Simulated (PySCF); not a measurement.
# C₆H₅F₂NO: runs on many settings

Aim: see how C₆H₅F₂NO (`FC(F)Oc1ccccn1`) answers to the choice of functional, basis, grid and SCF options, and what happens with inputs that are wrong on purpose.

Computed with PySCF 2.14.0, with density-fitted response routines of our own, on a single molecule, in the gas phase or a continuum. Atoms are numbered from 0 throughout.

### 1 The molecule as given

15 atoms, charge 0, multiplicity 1; geometry from: GFN2-xTB.

Bonds of the start (Å): F0–C1 1.35, C1–F2 1.35, C1–O3 1.36, O3–C4 1.37, C4–C5 1.39, C5–C6 1.38, C6–C7 1.39, C7–C8 1.38, C8–N9 1.33, N9–C4 1.32, C1–H10 1.10, C5–H11 1.08, C6–H12 1.08, C7–H13 1.08, C8–H14 1.08.

### 2 Excited states and response: wB97X-D/STO-3G in dichloromethane

Job settings and geometry (Å):

```
{"job": {"kind": "uv", "xc": "wB97X-D", "basis": "STO-3G", "solvent": "dichloromethane", "nstates": 3, "ntriplets": 2, "tda": false}, "charge": 0, "multiplicity": 1}
F      3.373389    -0.080425     1.202327
C      2.612284     0.300104     0.156037
F      3.456127     0.402699    -0.890773
O      1.682446    -0.655785    -0.103251
C      0.355472    -0.309083    -0.062410
C     -0.567706    -1.314422    -0.344592
C     -1.906661    -0.978961    -0.308639
C     -2.271491     0.325921     0.003699
C     -1.268252     1.238303     0.266654
N      0.021531     0.929467     0.234450
H      2.178696     1.290614     0.368515
H     -0.221228    -2.306322    -0.579277
H     -2.658747    -1.723571    -0.522172
H     -3.307367     0.621486     0.041240
H     -1.482906     2.267964     0.516282
```

Level: TDDFT wB97X-D/STO-3G, vertical, IEF-PCM dichloromethane (non-equilibrium linear response), core orbitals frozen in the response.

The run is started by

```bash
> OMP_NUM_THREADS=1 python probes_run.py task.json out
```

One launch serves the whole session: the jobs run in the order shown.

Output:

```text
coarse grid: 13936 points
cycle   1  E = -553.5382075508  dE =  2.704e+00  |g| = 7.991e-01  |ddm| = 5.603e+00
cycle   2  E = -553.6788647836  dE = -1.407e-01  |g| = 5.306e-01  |ddm| = 1.684e+00
cycle   3  E = -553.7559333184  dE = -7.707e-02  |g| = 3.306e-02  |ddm| = 6.314e-01
cycle   4  E = -553.7562792457  dE = -3.459e-04  |g| = 2.281e-02  |ddm| = 7.454e-02
cycle   5  E = -553.7564331420  dE = -1.539e-04  |g| = 2.328e-03  |ddm| = 3.118e-02
cycle   6  E = -553.7564359269  dE = -2.785e-06  |g| = 1.193e-03  |ddm| = 5.434e-03
final grid: 139520 points
cycle   7  E = -553.6861630080  dE = -1.080e-04  |g| = 4.735e-03  |ddm| = 3.234e-02
cycle   8  E = -553.6861684648  dE = -5.457e-06  |g| = 2.830e-03  |ddm| = 9.989e-03
cycle   9  E = -553.6861706786  dE = -2.214e-06  |g| = 3.894e-04  |ddm| = 3.536e-03
cycle  10  E = -553.6861707497  dE = -7.118e-08  |g| = 1.355e-04  |ddm| = 1.036e-03
cycle  11  E = -553.6861707555  dE = -5.706e-09  |g| = 2.182e-05  |ddm| = 1.970e-04
cycle  12  E = -553.6861707558  dE = -3.581e-10  |g| = 1.060e-05  |ddm| = 6.792e-05
converged SCF energy = -553.6861707558

Static polarisability (au): isotropic 49.199, principal 14.127 54.145 79.326

Singlet excitations
state   eV       nm        f      main configurations
  1   5.6548    219.3   0.00381   H-1->L 0.85, H-3->L 0.13
  2   6.0303    205.6   0.00005   H-1->L+1 0.88, H-3->L+1 0.11
  3   6.1403    201.9   0.05061   H->L 0.83, H-4->L+1 0.13

Triplet excitations (Tamm-Dancoff, eV): 4.5944 4.8142
```

Run time: 9.1 s. Hardware: 1 thread of Intel Xeon Platinum 8488C, shared host.

Frontier orbitals and where they lie:

```
orbital     eV                      atoms
 HOMO−3  -8.30  F0 24 %, N9 24 %, F2 23 %
 HOMO−2  -8.25           F0 50 %, F2 49 %
 HOMO−1  -7.01  N9 52 %, F0 12 %, F2 11 %
   HOMO  -6.77  O3 36 %, C7 19 %, C5 15 %
   LUMO   3.82  C6 30 %, N9 25 %, C8 23 %
 LUMO+1   4.18  C4 32 %, C7 31 %, C8 12 %
 LUMO+2   8.96  C7 18 %, C6 17 %, C5 17 %
```

With each of the 3 states as a Gaussian band of 0.4 eV half-width at 1/e, the curve within the window shown has maxima at 203 nm (ε 2,100) L/(mol cm). Beyond the last state computed it falls off for lack of states. The curve at chosen wavelengths:

```csv
nm,ε (L/mol/cm)
193,1172
195,1463
197,1726
199,1931
201,2054
203,2086
205,2030
208,1810
210,1606
212,1382
214,1158
216,949
218,764
220,606
222,476
224,371
226,288
228,223
230,172
233,115
235,88
237,67
239,50
241,37
243,27
245,20
```

Further results of this job:

```csv
property,computed
dipole moment (D),2.63
polarisability (Å³),7.29
HOMO–LUMO gap (eV),10.59
−ε(HOMO) (eV),6.77
```

### 3 TDDFT and polarisability: PBE0/6-311G**

The job, as its differences from that of step 2:

```diff
@@ -1,2 +1,2 @@
-{"job": {"kind": "uv", "xc": "wB97X-D", "basis": "STO-3G", "solvent": "dichloromethane", "nstates": 3, "ntriplets": 2, "tda": false}, "charge": 0, "multiplicity": 1}
+{"job": {"kind": "uv", "xc": "PBE0", "basis": "6-311G**", "nstates": 25, "ntriplets": 0, "tda": true, "scf": {"max_cycle": 3}}, "charge": 0, "multiplicity": 1}
 F      3.373389    -0.080425     1.202327
```

Level: TDA PBE0/6-311G**, vertical, gas phase, core orbitals frozen in the response.

Output:

```text
final grid: 139520 points
cycle   1  E = -560.7104317788  dE =  2.022e+00  |g| = 9.103e-01  |ddm| = 3.502e+00
cycle   2  E = -560.5926519800  dE =  1.178e-01  |g| = 1.273e+00  |ddm| = 1.170e+00
cycle   3  E = -560.8517858304  dE = -2.591e-01  |g| = 7.673e-02  |ddm| = 6.857e-01
SCF not converged, last energy = -560.8517858304
```

Run time: 8.3 s. Hardware: 1 thread of Intel Xeon Platinum 8488C, shared host; peak memory 0.79 GiB.

**What went wrong.** The cap of 3 cycles ended the SCF at a gradient of 7.7e-02. The remedy is to raise the cap. Numbers printed on the way are no properties of the molecule.

### 4 TDDFT and polarisability: OPBE/def2-SVPD

The job, as its differences from that of step 3:

```diff
@@ -1,2 +1,2 @@
-{"job": {"kind": "uv", "xc": "PBE0", "basis": "6-311G**", "nstates": 25, "ntriplets": 0, "tda": true, "scf": {"max_cycle": 3}}, "charge": 0, "multiplicity": 1}
+{"job": {"kind": "uv", "xc": "OPBE", "basis": "def2-SVPD", "nstates": 12, "ntriplets": 2, "tda": true, "grid": 0, "scf": {"aux": "cc-pvdz-ri", "max_cycle": 83}}, "charge": 0, "multiplicity": 1}
 F      3.373389    -0.080425     1.202327
```

Level: TDA OPBE/def2-SVPD, vertical, gas phase, core orbitals frozen in the response.

Output:

```text
final grid: 13936 points
cycle   1  E = -560.4811453995  dE =  1.621e+00  |g| = 8.554e-01  |ddm| = 8.179e+00
cycle   2  E = -560.2057144526  dE =  2.754e-01  |g| = 1.502e+00  |ddm| = 3.064e+00
cycle   3  E = -560.6153094559  dE = -4.096e-01  |g| = 1.451e-01  |ddm| = 1.866e+00
cycle   4  E = -560.6181142378  dE = -2.805e-03  |g| = 1.054e-01  |ddm| = 5.349e-01
cycle   5  E = -560.6209136060  dE = -2.799e-03  |g| = 2.681e-02  |ddm| = 2.523e-01
cycle   6  E = -560.6210928595  dE = -1.793e-04  |g| = 7.082e-03  |ddm| = 6.913e-02
cycle   7  E = -560.6211026471  dE = -9.788e-06  |g| = 3.185e-03  |ddm| = 2.007e-02
cycle   8  E = -560.6211045794  dE = -1.932e-06  |g| = 9.083e-04  |ddm| = 6.478e-03
cycle   9  E = -560.6211047352  dE = -1.558e-07  |g| = 3.713e-04  |ddm| = 2.192e-03
cycle  10  E = -560.6211047671  dE = -3.193e-08  |g| = 1.450e-04  |ddm| = 1.103e-03
cycle  11  E = -560.6211047722  dE = -5.080e-09  |g| = 5.106e-05  |ddm| = 3.774e-04
cycle  12  E = -560.6211047728  dE = -6.203e-10  |g| = 1.198e-05  |ddm| = 1.103e-04
converged SCF energy = -560.6211047728

Static polarisability (au): isotropic 82.056, principal 51.989 84.040 110.139

Singlet excitations
state   eV       nm        f      main configurations
  1   4.7666    260.1   0.00242   H-1->L 0.96
  2   5.1499    240.8   0.05610   H->L 0.80, H-2->L+1 0.16
  3   5.1528    240.6   0.00051   H-1->L+1 0.96
  4   6.2504    198.4   0.14535   H->L+1 0.74, H-2->L 0.15
  5   6.5436    189.5   0.00166   H->L+2 1.00
  6   6.6556    186.3   0.00140   H-3->L 0.97
  7   6.6591    186.2   0.00867   H-1->L+2 0.95
  8   6.9007    179.7   0.02226   H-4->L 0.63, H-2->L+1 0.25
  9   7.0806    175.1   0.00040   H->L+3 0.99
 10   7.1673    173.0   0.00588   H->L+4 0.97
 11   7.2177    171.8   0.00119   H-3->L+1 0.97
 12   7.2349    171.4   0.07033   H-1->L+3 0.89

Triplet excitations (Tamm-Dancoff, eV): 4.0486 4.2751
```

It took 27 s on 1 thread of Intel Xeon Platinum 8488C, shared host; peak memory 0.61 GiB.

A normal end doesn't make this result sound: the fitting basis cc-pvdz-ri is not made for Coulomb and exchange fitting here; grid level 0 is too coarse.

### 5 Ultraviolet spectrum: PBE0/6-31G*

The job, as its differences from that of step 4:

```diff
@@ -1,2 +1,2 @@
-{"job": {"kind": "uv", "xc": "OPBE", "basis": "def2-SVPD", "nstates": 12, "ntriplets": 2, "tda": true, "grid": 0, "scf": {"aux": "cc-pvdz-ri", "max_cycle": 83}}, "charge": 0, "multiplicity": 1}
+{"job": {"kind": "uv", "xc": "PBE0", "basis": "6-31G*", "nstates": 12, "ntriplets": 5, "tda": false, "scf": {"conv": 0.1, "aux": "def2-universal-jfit", "max_cycle": 81}}, "charge": 0, "multiplicity": 1}
 F      3.373389    -0.080425     1.202327
```

Level: TDDFT PBE0/6-31G*, vertical, gas phase, core orbitals frozen in the response.

Output:

```text
final grid: 139520 points
cycle   1  E = -560.5521145584  dE =  2.009e+00  |g| = 8.911e-01  |ddm| = 4.113e+00
cycle   2  E = -560.4387810068  dE =  1.133e-01  |g| = 1.226e+00  |ddm| = 1.316e+00
cycle   3  E = -560.6969642953  dE = -2.582e-01  |g| = 7.563e-02  |ddm| = 7.800e-01
cycle   4  E = -560.6975999983  dE = -6.357e-04  |g| = 5.795e-02  |ddm| = 1.402e-01
converged SCF energy = -560.6975999983

Static polarisability (au): isotropic 66.437, principal 32.542 72.508 94.259

Singlet excitations
state   eV       nm        f      main configurations
  1   5.4471    227.6   0.06479   H->L 0.86, H-2->L+1 0.12
  2   5.4698    226.7   0.00288   H-1->L 0.99
  3   6.0081    206.4   0.00000   H-1->L+1 0.99
  4   6.4306    192.8   0.10811   H->L+1 0.79, H-2->L 0.19
  5   7.5732    163.7   0.56678   H-2->L 0.63, H-2->L+1 0.14, H->L+1 0.14
  6   7.6615    161.8   0.22339   H-2->L+1 0.61, H-2->L 0.14, H-4->L 0.10
  7   8.1470    152.2   0.00224   H-3->L 0.96
  8   8.2892    149.6   0.00027   H-5->L 0.97
  9   8.5232    145.5   0.14844   H-4->L 0.86, H-2->L+1 0.09
 10   8.6331    143.6   0.00020   H-3->L+1 0.90
 11   8.6452    143.4   0.00022   H->L+2 0.94
 12   8.9231    138.9   0.00277   H-5->L+1 0.95

Triplet excitations (Tamm-Dancoff, eV): 4.1995 4.3980 4.8586 5.1101 5.8452
```

It took 21 s on 1 thread of Intel Xeon Platinum 8488C, shared host; peak memory 0.67 GiB.

It converged, yet the result is unsound: the SCF threshold of 0.1 Eh is far too loose; the fitting basis def2-universal-jfit is not made for Coulomb and exchange fitting here.

### 6 NMR shieldings: HF/pcSseg-1

The job, as its differences from that of step 5:

```diff
@@ -1,2 +1,2 @@
-{"job": {"kind": "uv", "xc": "PBE0", "basis": "6-31G*", "nstates": 12, "ntriplets": 5, "tda": false, "scf": {"conv": 0.1, "aux": "def2-universal-jfit", "max_cycle": 81}}, "charge": 0, "multiplicity": 1}
+{"job": {"kind": "nmr", "xc": "HF", "basis": "pcSseg-1", "pop": true, "scf": {"aux": "def2-qzvpp-jkfit", "guess": "huckel"}}, "charge": 0, "multiplicity": 1}
 F      3.373389    -0.080425     1.202327
```

Method: GIAO HF/pcSseg-1 NMR shielding, non-relativistic, gas phase.

Output:

```text
final grid: 139520 points
cycle   1  E = -557.5034782107  dE = -3.361e+00  |g| = 1.985e+00  |ddm| = 3.852e+00
cycle   2  E = -558.0108024944  dE = -5.073e-01  |g| = 1.145e+00  |ddm| = 1.897e+00
cycle   3  E = -558.2282879844  dE = -2.175e-01  |g| = 1.031e-01  |ddm| = 6.246e-01
cycle   4  E = -558.2310448576  dE = -2.757e-03  |g| = 4.112e-02  |ddm| = 1.368e-01
cycle   5  E = -558.2315608096  dE = -5.160e-04  |g| = 1.421e-02  |ddm| = 5.662e-02
cycle   6  E = -558.2316264273  dE = -6.562e-05  |g| = 4.198e-03  |ddm| = 1.687e-02
cycle   7  E = -558.2316433288  dE = -1.690e-05  |g| = 1.993e-03  |ddm| = 9.057e-03
cycle   8  E = -558.2316480286  dE = -4.700e-06  |g| = 7.715e-04  |ddm| = 5.229e-03
cycle   9  E = -558.2316488117  dE = -7.830e-07  |g| = 3.310e-04  |ddm| = 2.242e-03
cycle  10  E = -558.2316489191  dE = -1.074e-07  |g| = 1.058e-04  |ddm| = 8.753e-04
cycle  11  E = -558.2316489291  dE = -9.960e-09  |g| = 3.453e-05  |ddm| = 2.710e-04
cycle  12  E = -558.2316489300  dE = -8.890e-10  |g| = 1.250e-05  |ddm| = 7.235e-05
converged SCF energy = -558.2316489300

GIAO shielding tensors (ppm)
atom      isotropic    diamagn.    paramagn.     s11        s22        s33       span
  0 F      316.297     469.584    -153.287    216.114    346.474    386.304    170.190
  1 C       88.262     239.127    -150.865     77.104     88.228     99.454     22.350
  2 F      316.533     469.517    -152.984    216.248    347.192    386.159    169.912
  3 O      184.242     400.619    -216.377    114.147    201.604    236.976    122.829
  4 C       22.393     249.887    -227.493    -95.822     47.835    115.167    210.989
  5 C       78.149     254.721    -176.571    -16.762     72.805    178.405    195.167
  6 C       39.245     254.315    -215.070    -87.527     17.063    188.200    275.726
  7 C       71.812     259.178    -187.366    -42.307     70.225    187.518    229.824
  8 C       35.439     247.711    -212.272    -81.838     29.550    158.604    240.442
  9 N      -32.205     335.595    -367.800   -280.262   -107.413    291.059    571.321
 10 H       23.660      27.513      -3.853     18.114     23.914     28.950     10.836
 11 H       24.927      31.288      -6.361     20.194     25.825     28.761      8.567
 12 H       23.736      29.855      -6.119     20.467     23.965     26.775      6.308
 13 H       24.968      30.222      -5.254     21.682     25.923     27.300      5.618
 14 H       23.451      29.958      -6.506     18.812     24.865     26.676      7.864
```

Run time: 14 s. Hardware: 1 thread of Intel Xeon Platinum 8488C, shared host; peak memory 0.89 GiB.

Shifts follow as δ = σ(reference) − σ, with reference shieldings (ppm) from runs at the same level and on the same kind of geometry: 1H TMS 32.15, 13C TMS 193.4, 19F CFCl3 241.4, 15N NH3 267.6, 17O H2O 334.7. The references are single molecules in the gas phase, so shifts against H2O, NH3 or PH3 are not on the usual liquid scales. Atoms listed in one row are averaged.

| atoms | environment | σ (ppm) | δ (ppm) |
| --- | --- | --- | --- |
| C4 | aromatic carbon bearing oxygen | 22.4 | 171.0 |
| C8 | aromatic CH next to a ring nitrogen | 35.4 | 157.9 |
| C6 | aromatic CH | 39.2 | 154.1 |
| C7 | aromatic CH | 71.8 | 121.6 |
| C5 | aromatic CH | 78.1 | 115.2 |
| C1 | sp3 CH bonded to 2 F and O | 88.3 | 105.1 |
| H14 | hydrogen on an aromatic CH next to a ring nitrogen | 23.45 | 8.70 |
| H10 | hydrogen on an sp3 CH bonded to 2 F and O | 23.66 | 8.49 |
| H12 | hydrogen on an aromatic CH | 23.74 | 8.42 |
| H11 | hydrogen on an aromatic CH | 24.93 | 7.22 |
| H13 | hydrogen on an aromatic CH | 24.97 | 7.18 |
| F0, F2 | fluorine of a CF2 group | 316.4 | -75.0 |
| O3 | ether oxygen | 184.2 | 150.4 |
| N9 | pyridine-type ring nitrogen | -32.2 | 299.8 |

Charges from the same density, by scheme (e):

```
 atoms  Mulliken    IAO  Hirshfeld  ESP fit
F0, F2     -0.37  -0.35      -0.15    -0.30
    C1      0.90   0.73       0.27     0.80
    O3     -0.59  -0.40      -0.16    -0.50
    C4      0.61   0.40       0.17     0.86
    C5     -0.20  -0.21      -0.07    -0.64
    C6      0.01  -0.07      -0.01     0.24
    C7     -0.24  -0.21      -0.08    -0.54
    C8      0.22   0.05       0.05     0.35
    N9     -0.61  -0.38      -0.21    -0.65
```

Mayer bond orders: F0–C1 0.89, C1–F2 0.89, C1–O3 0.95, O3–C4 0.89, C4–C5 1.35, C5–C6 1.47, C6–C7 1.38, C7–C8 1.45, C8–N9 1.41, N9–C4 1.45.

Ring of atoms C4, C5, C6, C7, C8, N9: NICS(0) -9.1, NICS(1) -11.6, NICS(1)zz -28.5 ppm.

### 7 Results

| quantity | value |
| --- | --- |
| lowest singlet (wB97X-D/STO-3G) | 5.65 eV (219 nm), f = 0.004 |
| brightest single state of those computed | state 3, 6.14 eV, f = 0.051 |
| lowest triplet | 4.59 eV |
| 13C shifts against TMS (HF/pcSseg-1) | 171.0, 157.9, 154.1, 121.6, 115.2, 105.1 ppm |
| 1H shifts against TMS (HF/pcSseg-1) | 8.70, 8.49, 8.42, 7.22, 7.18 ppm |
| 19F shifts against CFCl3 (HF/pcSseg-1, means over atoms taken as alike) | -75.0 ppm |
| 17O shifts against H2O (HF/pcSseg-1) | 150.4 ppm |
| 15N shifts against NH3 (HF/pcSseg-1) | 299.8 ppm |
| property runs in this session | 5, of which 1 failed and 3 gave unsound results |

Single values in the summary come from the first run of each kind that ended normally (wB97X-D/STO-3G; HF/pcSseg-1), which need not be the best level. A minimal basis gives no usable values, so read them as a test of settings alone. The lowest singlet, at 5.65 eV, is HOMO−1→LUMO 0.85, HOMO−3→LUMO 0.13 and is weak; of the 3 states computed, the strongest absorption comes from state 3 at 6.14 eV (the last computed, so partners may be missing). The lowest triplet lies 1.06 eV below the lowest singlet (triplets in Tamm-Dancoff, singlets in full TDDFT). At HF/pcSseg-1: The largest span, 571 ppm, is at N9, where the paramagnetic term is -368 ppm. NICS(1)zz of -28 ppm above the planar ring from C4 marks a diatropic (aromatic) ring current.
